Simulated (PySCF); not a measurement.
# C2DyN2 (Dy(NC)2+): the cost of one run

The runs use PySCF 2.14.0; PBE0, Dy lcecp-1-SVP with ECP55, N def2-SVP, C def2-SVP; scalar-relativistic core potentials, no spin–orbit coupling.

1 further run of the same task is left out (for a known fault of the program).

## (1) Starting geometry

5 atoms, charge 1, spin multiplicity 1.

Bond lengths: Dy1–N2 2.332 Å, Dy1–N4 2.332 Å, N2–C3 1.180 Å, N4–C5 1.180 Å. Angles: N2–Dy1–N4 131.8°, Dy1–N2–C3 180.0°, Dy1–N4–C5 180.0°.

Geometry (Å):

```xyz
5

Dy    0.00000    0.00000    0.00000
N     2.12850    0.00000    0.95260
C     3.20560    0.00000    1.43460
N    -2.12850    0.00000    0.95260
C    -3.20560    0.00000    1.43460
```

Formal oxidation states: Dy +3. Each metal's 9 4f electrons lie in its core potential, so multiplicities, spins and levels count the valence alone.

## (2) SCF at the start, singlet

run.py (the lines that set the calculation) reads:

```python
mol = gto.M(atom='''
Dy     0.00000     0.00000     0.00000
N      2.12850     0.00000     0.95260
C      3.20560     0.00000     1.43460
N     -2.12850     0.00000     0.95260
C     -3.20560     0.00000     1.43460''',
    basis={'Dy': 'lcecp-1-SVP', 'N': 'def2-SVP', 'C': 'def2-SVP'},
    ecp={'Dy': 'lcecp-1-SVP'},
    charge=1, spin=0)
mf = dft.RKS(mol, xc='PBE0')
mf.grids.atom_grid = (50, 194)  # f atoms: unpruned, at least (60, 302)
mf = mf.density_fit()  # fitting sets: Dy AutoAux, N def2-universal-JKFIT, C def2-universal-JKFIT
mf.conv_tol = 1e-08; mf.max_cycle = 55
mf.kernel(dm0)  # dm0: free metal ions and neutral atoms
```

On the command line:

```bash
OMP_NUM_THREADS=2 python run.py
```

What time and memory should one allow on 2 threads of Arm Neoverse V2, shared host?

About 2.1 s, with a peak of 0.43 GiB.
